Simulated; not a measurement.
# ThSb: a line through an energy map, part 2 of 2

How does the energy of ThSb (Fm-3m, No. 225; 2 atoms in the cell) vary with strain +e along z and -e/2 along x and y, at strain +e along x and -e along y = −11.25 %?

DFT PBEsol, scalar-relativistic, plane waves, PAW. The steps go on from the part before.

**7. Point (−11.25 %, −1 %)**

File input.yaml:

```yaml
crystal:
  lattice:
    - [0.0, 3.5168871372, 3.1156315578]
    - [2.8087890559, 0.0, 3.1156315578]
    - [2.8087890559, 3.5168871372, 0.0]
  atoms:
    - { symbol: Th, position: [0.5, 0.5, 0.5] }
    - { symbol: Sb, position: [0.0, 0.0, 0.0] }
basis:
  ecutwfc: 420
kpoints:
  mp_grid: { grid: [12, 12, 12] }
hamiltonian:
  xc: pbesol
scf:
  occupations: { method: gaussian, width: 0.15 }
output:
  forces: true
  stress: true
  eigenvalues: true
```

Launch:

```console
$ dft run input.yaml --threads 2 --pin off --max-ram 5120MiB --backend cpu --events-out ev --progress --plain --runs-dir out
```

Log, shortened:

```text
Warning: RAYON_NUM_THREADS=2 ignored (pool sized by the plan → 2); use --threads N
[...]
Pseudopotentials: kind: paw
Pseudopotential: Th, paw, valence charge 12, recommended cutoff 420 eV (normal), Th.paw
Pseudopotential: Sb, paw, valence charge 15, recommended cutoff 420 eV (normal), Sb.paw
Functional definition: PBEsol
[...]
Crystal: 2 atoms, lattice volume = 61.554 Å³
Basis set: ecut = 420 eV, 1205 PW (Γ), exchange–correlation on 64×60×64 points (8 copies of the dense FFT grid, shifted against one another)
Bands: 18, of which v1, the nominal top of the filled ones, is band 14 counted from 1 (13 counted from 0)
Symmetry: 8 space group operations
Space group: Fmmm (ITA 69), of the structure as read, at distance tolerance 3.9e-5 Å
k-points: 280 of 1728
[...]
SCF iter   1: F=—  HF=-19464.908136 eV  |F-HF|=—  |Δ(HF+E_count)|=         —  Δρ=3.15e-3  dr2=5.32e-3  ethr=1.77e-3  ⟨swp⟩=5.0  Hψ=23366  notcnv=0
[...]
SCF iter   6: F=-19464.906385 eV  HF=-19464.906385 eV  |F-HF|=9.77e-9  |Δ(HF+E_count)|=   1.50e-7  Δρ=5.93e-6  dr2=2.03e-8  ethr=3.70e-10  ⟨swp⟩=7.2  Hψ=24877  notcnv=0
[...]
SCF converged after 6 iterations
Free energy (F): -19464.906385 eV
[...]
E sigma→0 (E₀):  -19464.897345 eV
Entropy (-TS):   -0.018081 eV (-9.040 meV/atom)
Fermi energy:    13.180011 eV
[...]
--- Forces (eV/Å), atoms counted from 1 ---
  atom   1  Th     0.00000000     0.00000000    -0.00000000
  atom   2  Sb     0.00000000     0.00000000     0.00000000
[...]
--- Stress (GPa, compression-positive) ---
       41.899030       0.000000      -0.000000
        0.000000     -12.106002      -0.000000
       -0.000000      -0.000000       2.191150
  P = ⅓ Tr σ = 10.6614 GPa (106.614 kbar)
--- Band table (eV; the first three rows and the last of 280) ---
  k-point 0: bands = ["-26.7559", "-15.4443", "-15.3769", "-15.3697", "-15.3466", "-15.3408", "-4.8318", "-4.5878", "-4.5338", "2.5604", "11.7064", "11.9138", "12.3928", "12.6151", "12.8426", "13.3650", "14.1648", "14.2876"]
[...]
```

It took 7.4 s on 2 threads of Arm Neoverse V1, shared host; peak memory 0.55 GiB.

On the map this point reads 558 meV/atom.

**8. Point (−11.25 %, 0 %)**

Changes to input.yaml since step 7:

```diff
@@ -2,5 +2,5 @@
   lattice:
-    - [0.0, 3.5168871372, 3.1156315578]
-    - [2.8087890559, 0.0, 3.1156315578]
-    - [2.8087890559, 3.5168871372, 0.0]
+    - [0.0, 3.5011516243, 3.1471025836]
+    - [2.7930535429, 0.0, 3.1471025836]
+    - [2.7930535429, 3.5011516243, 0.0]
   atoms:
```

Launch:

```console
$ dft run input.yaml --threads 2 --pin off --max-ram 5120MiB --backend cpu --events-out ev --progress --plain --runs-dir out
```

Log, shortened:

```text
[...]
SCF converged after 6 iterations
Free energy (F): -19464.837353 eV
[...]
E sigma→0 (E₀):  -19464.828230 eV
Entropy (-TS):   -0.018245 eV (-9.123 meV/atom)
Fermi energy:    13.188258 eV
[...]
--- Forces (eV/Å), atoms counted from 1 ---
  atom   1  Th    -0.00000000     0.00000000    -0.00000000
  atom   2  Sb     0.00000000     0.00000000     0.00000000
[...]
--- Stress (GPa, compression-positive) ---
       45.053084       0.000000      -0.000000
        0.000000     -12.018442      -0.000000
       -0.000000      -0.000000      -0.083504
  P = ⅓ Tr σ = 10.9837 GPa (109.837 kbar)
--- Band table (eV; the first three rows and the last of 280) ---
  k-point 0: bands = ["-26.7525", "-15.4553", "-15.3792", "-15.3770", "-15.3555", "-15.3443", "-4.8578", "-4.5786", "-4.5222", "2.5596", "11.7044", "11.8738", "12.4351", "12.6673", "12.8846", "13.2901", "14.2021", "14.2108"]
[...]
```

It took 7.4 s on 2 threads of Arm Neoverse V1, shared host; peak memory 0.54 GiB.

That is 592 meV/atom from the zero.

**9. Point (−11.25 %, 1 %)**

Changes to input.yaml since step 8:

```diff
@@ -2,5 +2,5 @@
   lattice:
-    - [0.0, 3.5011516243, 3.1471025836]
-    - [2.7930535429, 0.0, 3.1471025836]
-    - [2.7930535429, 3.5011516243, 0.0]
+    - [0.0, 3.4854161113, 3.1785736094]
+    - [2.77731803, 0.0, 3.1785736094]
+    - [2.77731803, 3.4854161113, 0.0]
   atoms:
```

Launch:

```console
$ dft run input.yaml --threads 2 --pin off --max-ram 5120MiB --backend cpu --events-out ev --progress --plain --runs-dir out
```

Log, shortened:

```text
[...]
SCF converged after 6 iterations
Free energy (F): -19464.752458 eV
[...]
E sigma→0 (E₀):  -19464.743166 eV
Entropy (-TS):   -0.018585 eV (-9.292 meV/atom)
Fermi energy:    13.198997 eV
[...]
--- Forces (eV/Å), atoms counted from 1 ---
  atom   1  Th     0.00000000     0.00000000     0.00000000
  atom   2  Sb     0.00000000     0.00000000     0.00000000
[...]
--- Stress (GPa, compression-positive) ---
       48.338753       0.000000       0.000000
        0.000000     -11.909957       0.000000
        0.000000       0.000000      -2.118605
  P = ⅓ Tr σ = 11.4367 GPa (114.367 kbar)
--- Band table (eV; the first three rows and the last of 280) ---
  k-point 0: bands = ["-26.7451", "-15.4659", "-15.3835", "-15.3807", "-15.3639", "-15.3469", "-4.8812", "-4.5653", "-4.5093", "2.5591", "11.7029", "11.8386", "12.4808", "12.7215", "12.9275", "13.2193", "14.0645", "14.2603"]
[...]
```

Run time: 7.3 s. Hardware: 2 threads of Arm Neoverse V1, shared host; peak memory 0.54 GiB.

Energy on the map's scale: 635 meV/atom.

**10. Grid point (−11.25 %, 2 %)**

Changes to input.yaml since step 9:

```diff
@@ -2,5 +2,5 @@
   lattice:
-    - [0.0, 3.4854161113, 3.1785736094]
-    - [2.77731803, 0.0, 3.1785736094]
-    - [2.77731803, 3.4854161113, 0.0]
+    - [0.0, 3.4696805984, 3.2100446353]
+    - [2.7615825171, 0.0, 3.2100446353]
+    - [2.7615825171, 3.4696805984, 0.0]
   atoms:
```

Launch:

```console
$ dft run input.yaml --threads 2 --pin off --max-ram 5120MiB --backend cpu --events-out ev --progress --plain --runs-dir out
```

Log, shortened:

```text
[...]
SCF converged after 6 iterations
Free energy (F): -19464.652370 eV
[...]
E sigma→0 (E₀):  -19464.642818 eV
Entropy (-TS):   -0.019103 eV (-9.551 meV/atom)
Fermi energy:    13.211647 eV
[...]
--- Forces (eV/Å), atoms counted from 1 ---
  atom   1  Th     0.00000000     0.00000000    -0.00000000
  atom   2  Sb     0.00000000    -0.00000000    -0.00000000
[...]
--- Stress (GPa, compression-positive) ---
       51.750407      -0.000000      -0.000000
       -0.000000     -11.783206      -0.000000
       -0.000000      -0.000000      -3.926108
  P = ⅓ Tr σ = 12.0137 GPa (120.137 kbar)
--- Band table (eV; the first three rows and the last of 280) ---
  k-point 0: bands = ["-26.7338", "-15.4764", "-15.3895", "-15.3815", "-15.3722", "-15.3486", "-4.9023", "-4.5478", "-4.4949", "2.5590", "11.7020", "11.8078", "12.5295", "12.7777", "12.9707", "13.1525", "13.9303", "14.3135"]
[...]
```

It took 7.4 s on 2 threads of Arm Neoverse V1, shared host; peak memory 0.54 GiB.

That is 685 meV/atom from the zero.

**11. Grid point (−11.25 %, 3 %)**

Changes to input.yaml since step 10:

```diff
@@ -2,5 +2,5 @@
   lattice:
-    - [0.0, 3.4696805984, 3.2100446353]
-    - [2.7615825171, 0.0, 3.2100446353]
-    - [2.7615825171, 3.4696805984, 0.0]
+    - [0.0, 3.4539450855, 3.2415156611]
+    - [2.7458470042, 0.0, 3.2415156611]
+    - [2.7458470042, 3.4539450855, 0.0]
   atoms:
```

Launch:

```console
$ dft run input.yaml --threads 2 --pin off --max-ram 5120MiB --backend cpu --events-out ev --progress --plain --runs-dir out
```

Log, shortened:

```text
Warning: RAYON_NUM_THREADS=2 ignored (pool sized by the plan → 2); use --threads N
[...]
[... 4 set-up lines as earlier in the session ...]
[...]
Crystal: 2 atoms, lattice volume = 61.485 Å³
Basis set: ecut = 420 eV, 1189 PW (Γ), exchange–correlation on 64×60×60 points (8 copies of the dense FFT grid, shifted against one another)
Bands: 18, of which v1, the nominal top of the filled ones, is band 14 counted from 1 (13 counted from 0)
[... 2 set-up lines as earlier in the session ...]
k-points: 280 of 1728
[...]
SCF iter   1: F=—  HF=-19464.538759 eV  |F-HF|=—  |Δ(HF+E_count)|=         —  Δρ=3.17e-3  dr2=4.05e-3  ethr=1.77e-3  ⟨swp⟩=5.0  Hψ=23559  notcnv=0
[...]
SCF iter   6: F=-19464.537684 eV  HF=-19464.537684 eV  |F-HF|=8.44e-9  |Δ(HF+E_count)|=   2.15e-8  Δρ=4.36e-6  dr2=1.38e-8  ethr=3.70e-10  ⟨swp⟩=7.2  Hψ=25203  notcnv=0
[...]
SCF converged after 6 iterations
Free energy (F): -19464.537684 eV
[...]
E sigma→0 (E₀):  -19464.527839 eV
Entropy (-TS):   -0.019690 eV (-9.845 meV/atom)
Fermi energy:    13.225943 eV
[...]
--- Forces (eV/Å), atoms counted from 1 ---
  atom   1  Th    -0.00000000     0.00000000    -0.00000000
  atom   2  Sb     0.00000000     0.00000000     0.00000000
[...]
--- Stress (GPa, compression-positive) ---
       55.281602       0.000000      -0.000000
        0.000000     -11.635823      -0.000000
       -0.000000      -0.000000      -5.522669
  P = ⅓ Tr σ = 12.7077 GPa (127.077 kbar)
--- Band table (eV; the first three rows and the last of 280) ---
  k-point 0: bands = ["-26.7189", "-15.4869", "-15.3950", "-15.3816", "-15.3805", "-15.3495", "-4.9216", "-4.5265", "-4.4791", "2.5592", "11.7016", "11.7811", "12.5811", "12.8358", "13.0134", "13.0896", "13.8016", "14.3346"]
[...]
```

Wall time 7.4 s (2 threads of Arm Neoverse V1, shared host); peak memory 0.54 GiB.

That is 742 meV/atom from the zero.

**12. Grid point (−11.25 %, 4 %)**

Changes to input.yaml since step 11:

```diff
@@ -2,5 +2,5 @@
   lattice:
-    - [0.0, 3.4539450855, 3.2415156611]
-    - [2.7458470042, 0.0, 3.2415156611]
-    - [2.7458470042, 3.4539450855, 0.0]
+    - [0.0, 3.4382095726, 3.2729866869]
+    - [2.7301114913, 0.0, 3.2729866869]
+    - [2.7301114913, 3.4382095726, 0.0]
   atoms:
```

Launch:

```console
$ dft run input.yaml --threads 2 --pin off --max-ram 5120MiB --backend cpu --events-out ev --progress --plain --runs-dir out
```

Log, shortened:

```text
Warning: RAYON_NUM_THREADS=2 ignored (pool sized by the plan → 2); use --threads N
[...]
[... 4 set-up lines as earlier in the session ...]
[...]
Crystal: 2 atoms, lattice volume = 61.445 Å³
Basis set: ecut = 420 eV, 1197 PW (Γ), exchange–correlation on 64×60×60 points (8 copies of the dense FFT grid, shifted against one another)
Bands: 18, of which v1, the nominal top of the filled ones, is band 14 counted from 1 (13 counted from 0)
[... 2 set-up lines as earlier in the session ...]
k-points: 280 of 1728
[...]
SCF iter   1: F=—  HF=-19464.409772 eV  |F-HF|=—  |Δ(HF+E_count)|=         —  Δρ=3.16e-3  dr2=3.56e-3  ethr=1.77e-3  ⟨swp⟩=5.0  Hψ=23601  notcnv=0
[...]
SCF iter   6: F=-19464.408896 eV  HF=-19464.408896 eV  |F-HF|=9.20e-9  |Δ(HF+E_count)|=   2.57e-8  Δρ=4.49e-6  dr2=1.49e-8  ethr=3.70e-10  ⟨swp⟩=7.2  Hψ=25119  notcnv=0
[...]
SCF converged after 6 iterations
Free energy (F): -19464.408896 eV
[...]
E sigma→0 (E₀):  -19464.398782 eV
Entropy (-TS):   -0.020227 eV (-10.114 meV/atom)
Fermi energy:    13.242139 eV
[...]
--- Forces (eV/Å), atoms counted from 1 ---
  atom   1  Th     0.00000000     0.00000000    -0.00000000
  atom   2  Sb     0.00000000     0.00000000     0.00000000
[...]
--- Stress (GPa, compression-positive) ---
       58.927754       0.000000       0.000000
        0.000000     -11.459245       0.000000
        0.000000       0.000000      -6.930799
  P = ⅓ Tr σ = 13.5126 GPa (135.126 kbar)
--- Band table (eV; the first three rows and the last of 280) ---
  k-point 0: bands = ["-26.7007", "-15.4974", "-15.4002", "-15.3887", "-15.3810", "-15.3497", "-4.9393", "-4.5013", "-4.4616", "2.5596", "11.7017", "11.7581", "12.6354", "12.8957", "13.0303", "13.0541", "13.6809", "14.3548"]
[...]
```

Run time: 7.4 s. Hardware: 2 threads of Arm Neoverse V1, shared host; peak memory 0.54 GiB.

That is 806 meV/atom from the zero.

**13. What came out**

What follows sums up all 2 parts.

| strain +e along z and -e/2 along x and y (%) | step | energy (meV/atom) | slope (meV/atom per %) | pressure (GPa) |
| --- | --- | --- | --- | --- |
| −4 | 3 | 506 | 3 | 10.54 |
| −3 | 4 | 514 | 13 | 10.43 |
| −2 | 6 | 532 | 22 | 10.48 |
| −1 | 7 | 558 | 30 | 10.66 |
| 0 | 8 | 592 | 39 | 10.98 |
| 1 | 9 | 635 | 46 | 11.44 |
| 2 | 10 | 685 | 54 | 12.01 |
| 3 | 11 | 742 | 61 | 12.71 |
| 4 | 12 | 806 | 68 | 13.51 |

Energies count from the relaxed crystal. Slopes come from the forces (and the stress, where the cell changes), not from differences of energies.

```
                                                       run       outcome
step 5, run with scf.algorithm direct_min (against step 4)  0.0 meV/atom
```

Along this line the energy keeps falling to −4 %, the edge of the range. The highest point computed, at 4 %, lies 301 meV/atom above the lowest. This is one cut through a surface in two coordinates; the map's lowest point lies off it. The runs treat Sb, Th without spin-orbit coupling.
